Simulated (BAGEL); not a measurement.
**CH4AlClO (SMILES C[O][AlH][Cl]) at HF/3-21G (density fitting with qzvpp-jkfit)**

What is the vertical ionisation energy of CH4AlClO at HF/3-21G (density fitting with qzvpp-jkfit)? 

The calculation is run with BAGEL 1.2.2.

5 further runs of the same task are left out: 1 that didn't finish, 4 set aside as unsound or not needed. Runs told in other sessions of the task aren't counted.

## 1. The molecule

CH4AlClO has 8 atoms, charge 0, and is taken as a singlet. As SMILES, `C[O][AlH][Cl]`. The coordinates come from a PBE0-D4/def2-TZVP relaxation. This is one conformer, not always the lowest.

Bond lengths: C1–O2 1.400 Å, O2–Al3 1.672 Å, Al3–Cl4 2.097 Å, C1–H5 1.094 Å, C1–H6 1.096 Å, C1–H7 1.094 Å, Al3–H8 1.563 Å. Angles: C1–O2–Al3 136.5°, O2–Al3–Cl4 118.9°, O2–C1–H5 109.9°, O2–C1–H6 112.3°, O2–C1–H7 109.8°, O2–Al3–H8 119.8°, Cl4–Al3–H8 121.3°, H5–C1–H6 108.3°, H5–C1–H7 108.0°, H6–C1–H7 108.3°.

## 2. The energy at HF/3-21G (density fitting with qzvpp-jkfit)

The input, input.json:

```json
{ "bagel" : [

{
  "title" : "molecule",
  "basis" : "3-21g",
  "df_basis" : "qzvpp-jkfit",
  "angstrom" : true,
  "geometry" : [
    { "atom" : "C", "xyz" : [       0.132200,       1.250600,       0.263000 ] },
    { "atom" : "O", "xyz" : [       0.645300,       0.052000,      -0.246000 ] },
    { "atom" : "Al", "xyz" : [       0.103400,      -1.519700,      -0.426600 ] },
    { "atom" : "Cl", "xyz" : [      -1.829000,      -2.007800,       0.224400 ] },
    { "atom" : "H", "xyz" : [       0.118400,       2.012400,      -0.522500 ] },
    { "atom" : "H", "xyz" : [      -0.886500,       1.136200,       0.650000 ] },
    { "atom" : "H", "xyz" : [       0.770200,       1.612600,       1.075000 ] },
    { "atom" : "H", "xyz" : [       1.038000,      -2.593300,      -1.072900 ] }
  ]
},

{ "title" : "hf" },

{ "title" : "print", "file" : "orbitals.molden", "orbitals" : true }

]}
```

Command:

```bash
BAGEL_NUM_THREADS=1 BAGEL input.json > input.out
```

What it wrote:

```text
* using 1 threads per process

  ===============================================================
  ===============================================================

  *** Geometry ***

  { "atom" : "C", "xyz" : [      0.249822,      2.363291,      0.496998 ] },
  { "atom" : "O", "xyz" : [      1.219440,      0.098266,     -0.464873 ] },
  { "atom" : "Al", "xyz" : [      0.195398,     -2.871817,     -0.806157 ] },
  { "atom" : "Cl", "xyz" : [     -3.456309,     -3.794192,      0.424055 ] },
  { "atom" : "H", "xyz" : [      0.223744,      3.802885,     -0.987382 ] },
  { "atom" : "H", "xyz" : [     -1.675242,      2.147107,      1.228322 ] },
  { "atom" : "H", "xyz" : [      1.455467,      3.047372,      2.031456 ] },
  { "atom" : "H", "xyz" : [      1.961536,     -4.900627,     -2.027487 ] },

  Number of auxiliary basis functions:      480

  Since a DF basis is specified, we compute 2- and 3-index integrals:
    o Being stored without compression. Storage requirement is 0.010 GB

  Number of basis functions:       52
  Number of electrons      :       48

    * METHOD: MOLECULE                             0.14

  *** RHF ***

  === Nuclear Repulsion ===
   196.0407733468

      * DIIS with orbital gradients will be used.

  === RHF iteration (3-21g) ===
      0       -812.29887095          0.02312876           0.03
      1       -812.38394273          0.01511316           0.03
      2       -812.42465492          0.00148492           0.03
      3       -812.42538114          0.00030170           0.03
      4       -812.42543394          0.00004976           0.03
      5       -812.42543544          0.00000791           0.03
      6       -812.42543549          0.00000251           0.03
      7       -812.42543549          0.00000056           0.03
      8       -812.42543549          0.00000020           0.03
      9       -812.42543549          0.00000006           0.03
     10       -812.42543549          0.00000003           0.03
     11       -812.42543549          0.00000001           0.03
    * SCF iteration converged.

    * Permanent dipole moment:
           (   -0.491412,    -0.545714,     0.058784) a.u.

    * METHOD: HF                                   0.40

    * METHOD: PRINT                                0.01

  ===============================================================
```

Run time: 0.68 s. Hardware: 1 thread of Arm Neoverse V2, shared host.

## 3. The doublet cation at the same level

The input, hf.json:

```json
{ "bagel": [

{
  "title": "molecule",
  "basis": "3-21g",
  "df_basis": "qzvpp-jkfit",
  "angstrom": true,
  "geometry": [
    { "atom": "C", "xyz": [    0.132200,    1.250600,    0.263000 ] },
    { "atom": "O", "xyz": [    0.645300,    0.052000,   -0.246000 ] },
    { "atom": "Al", "xyz": [    0.103400,   -1.519700,   -0.426600 ] },
    { "atom": "Cl", "xyz": [   -1.829000,   -2.007800,    0.224400 ] },
    { "atom": "H", "xyz": [    0.118400,    2.012400,   -0.522500 ] },
    { "atom": "H", "xyz": [   -0.886500,    1.136200,    0.650000 ] },
    { "atom": "H", "xyz": [    0.770200,    1.612600,    1.075000 ] },
    { "atom": "H", "xyz": [    1.038000,   -2.593300,   -1.072900 ] }
  ]
},
{ "title": "uhf", "charge": 1, "nopen": 1 },
{ "title": "print", "file": "orbitals.molden", "orbitals": true }

]}
```

Command:

```bash
BAGEL_NUM_THREADS=1 BAGEL hf.json > hf.out
```

What it wrote:

```text
* using 1 threads per process

  ===============================================================
  ===============================================================

  *** Geometry ***

  { "atom" : "C", "xyz" : [      0.249822,      2.363291,      0.496998 ] },
  { "atom" : "O", "xyz" : [      1.219440,      0.098266,     -0.464873 ] },
  { "atom" : "Al", "xyz" : [      0.195398,     -2.871817,     -0.806157 ] },
  { "atom" : "Cl", "xyz" : [     -3.456309,     -3.794192,      0.424055 ] },
  { "atom" : "H", "xyz" : [      0.223744,      3.802885,     -0.987382 ] },
  { "atom" : "H", "xyz" : [     -1.675242,      2.147107,      1.228322 ] },
  { "atom" : "H", "xyz" : [      1.455467,      3.047372,      2.031456 ] },
  { "atom" : "H", "xyz" : [      1.961536,     -4.900627,     -2.027487 ] },

  Number of auxiliary basis functions:      480

  Since a DF basis is specified, we compute 2- and 3-index integrals:
    o Being stored without compression. Storage requirement is 0.010 GB

  Number of basis functions:       52
  Number of electrons      :       48

    * METHOD: MOLECULE                             0.14

  *** Open-shell HF ***

  === Nuclear Repulsion ===
   196.0407733468

      * DIIS with orbital gradients will be used.

  === UHF iteration (3-21g) ===
      0       -811.91615820          0.03638068           0.05
      1       -812.01325218          0.02597680           0.05
      2       -812.04285989          0.01505347           0.05
      3       -812.05923115          0.00530232           0.05
      4       -812.06855887          0.00266247           0.05
      5       -812.07148721          0.00093460           0.05
      6       -812.07160138          0.00029862           0.05
      7       -812.07162988          0.00005039           0.05
      8       -812.07163409          0.00002436           0.05
      9       -812.07163626          0.00000660           0.05
     10       -812.07163690          0.00000338           0.05
     11       -812.07163700          0.00000128           0.06
     12       -812.07163702          0.00000033           0.06
     13       -812.07163702          0.00000016           0.06
     14       -812.07163702          0.00000013           0.05
     15       -812.07163702          0.00000012           0.05
     16       -812.07163702          0.00000012           0.05
     17       -812.07163702          0.00000011           0.05
     18       -812.07163702          0.00000010           0.05
     19       -812.07163702          0.00000008           0.05
     20       -812.07163702          0.00000005           0.05
     21       -812.07163702          0.00000003           0.05
     22       -812.07163702          0.00000002           0.05
     23       -812.07163702          0.00000001           0.05
     24       -812.07163702          0.00000001           0.05
    * SCF iteration converged.

    * S^2 (UHF) is 0.7579

    * Permanent dipole moment:
           (   -1.793608,    -2.233363,     0.154510) a.u.

    * METHOD: UHF                                  1.41

    * METHOD: PRINT                                0.01

  ===============================================================
```

Run time: 1.7 s. Hardware: 1 thread of Arm Neoverse V2, shared host.

## 4. Outcome

At HF/3-21G (density fitting with qzvpp-jkfit):

```
                                          quantity          value
                    singlet CH4AlClO: total energy  -812.42544 Eh
                   singlet CH4AlClO: dipole moment         1.87 D
                     singlet CH4AlClO: HOMO energy      -12.05 eV
                     singlet CH4AlClO: LUMO energy        1.89 eV
                   singlet CH4AlClO: HOMO–LUMO gap       13.93 eV
                      doublet cation: total energy  -812.07164 Eh
                              doublet cation: ⟨S²⟩          0.758
vertical ionisation energy (to the doublet cation)       9.627 eV
```

Removing an electron at fixed nuclei costs 9.63 eV (222 kcal/mol). The negative HOMO energy of the first species, 12.05 eV, lies 2.42 eV above that difference.
